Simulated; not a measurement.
Task: vertical and adiabatic energies of changing the electron count of BeO, with the program through its Python package. Give the script and its output. Level of theory (for the species named): PBE0, def2-TZVP basis, multiplicity 1.

```xyz
2

Be    0.0000    0.0000    0.0000
O     0.0000    0.0000    1.5600
```

Script `run_adiabatic.py`:
```python
'''How BeO relaxes after losing an electron.'''

import itertools

import dft as az
from ase.data import atomic_numbers, covalent_radii
import numpy as np

GEOMETRY = '''
Be    0.00000    0.00000    0.00000
O     0.00000    0.00000    1.56000
'''

mol = az.Crystal.molecule()
for line in GEOMETRY.strip().splitlines():
    symbol, *xyz = line.split()
    mol = mol.atom(symbol, [float(v) for v in xyz])

model = mol.calculation().basis(gaussian='def2-TZVP').functional('pbe0')
symbols = [site.symbol for site in mol.cartesian_sites]
start = np.array([site.position_ang for site in mol.cartesian_sites], dtype=float)
data = model.relax(force_tolerance=0.01).run().report
end = np.array(data['positions_ang'])

minimum = az.Crystal.molecule()
for symbol, place in zip(symbols, end):
    minimum = minimum.atom(symbol, place.tolist())
ion = minimum.calculation()
ion = ion.basis(gaussian='def2-TZVP').functional('pbe0')
ion = ion.charge(1)
ion = ion.spin('collinear', total=1)
vertical = ion.run().report
settled = ion.relax(force_tolerance=0.01, max_steps=80).run().report
print(f'vertical ionisation energy   {vertical["free_energy_ev"] - data["free_energy_ev"]:.3f} eV')
print(f'adiabatic, no zero point     {settled["free_energy_ev"] - data["free_energy_ev"]:.3f} eV')
print(f'relaxation energy of the ion {vertical["free_energy_ev"] - settled["free_energy_ev"]:.3f} eV')
ionised = np.array(settled['positions_ang'])
# pairs closer than 1.2 times the sum of covalent radii, before or after
radius = [covalent_radii[atomic_numbers[s]] for s in symbols]
span = lambda where, i, j: np.linalg.norm(where[i] - where[j])
bonded = [(i, j) for i, j in itertools.combinations(range(len(symbols)), 2) if min(span(end, i, j), span(ionised, i, j)) < 1.2 * (radius[i] + radius[j])]
print('pair        before    after (A)')
for i, j in bonded:
    print(f'{symbols[i]}{i}-{symbols[j]}{j}'.ljust(10), f'{span(end, i, j):8.4f} {span(ionised, i, j):8.4f}')
```

```console
$ python run_adiabatic.py
vertical ionisation energy   9.890 eV
adiabatic, no zero point     9.692 eV
relaxation energy of the ion 0.198 eV
pair        before    after (A)
Be0-O1       1.3244   1.4224
```

What to keep in mind:
- The energies are electronic: no zero-point or thermal terms, and the basis set is short of its limit. The product may relax into another structure. Each relaxation finds its nearest minimum, which needn't be the lowest.
- The spin state was assumed, and another may lie lower.
- The whole script took 8 s on 1 thread of Arm Neoverse V1 (shared host), peak memory 0.15 GiB.
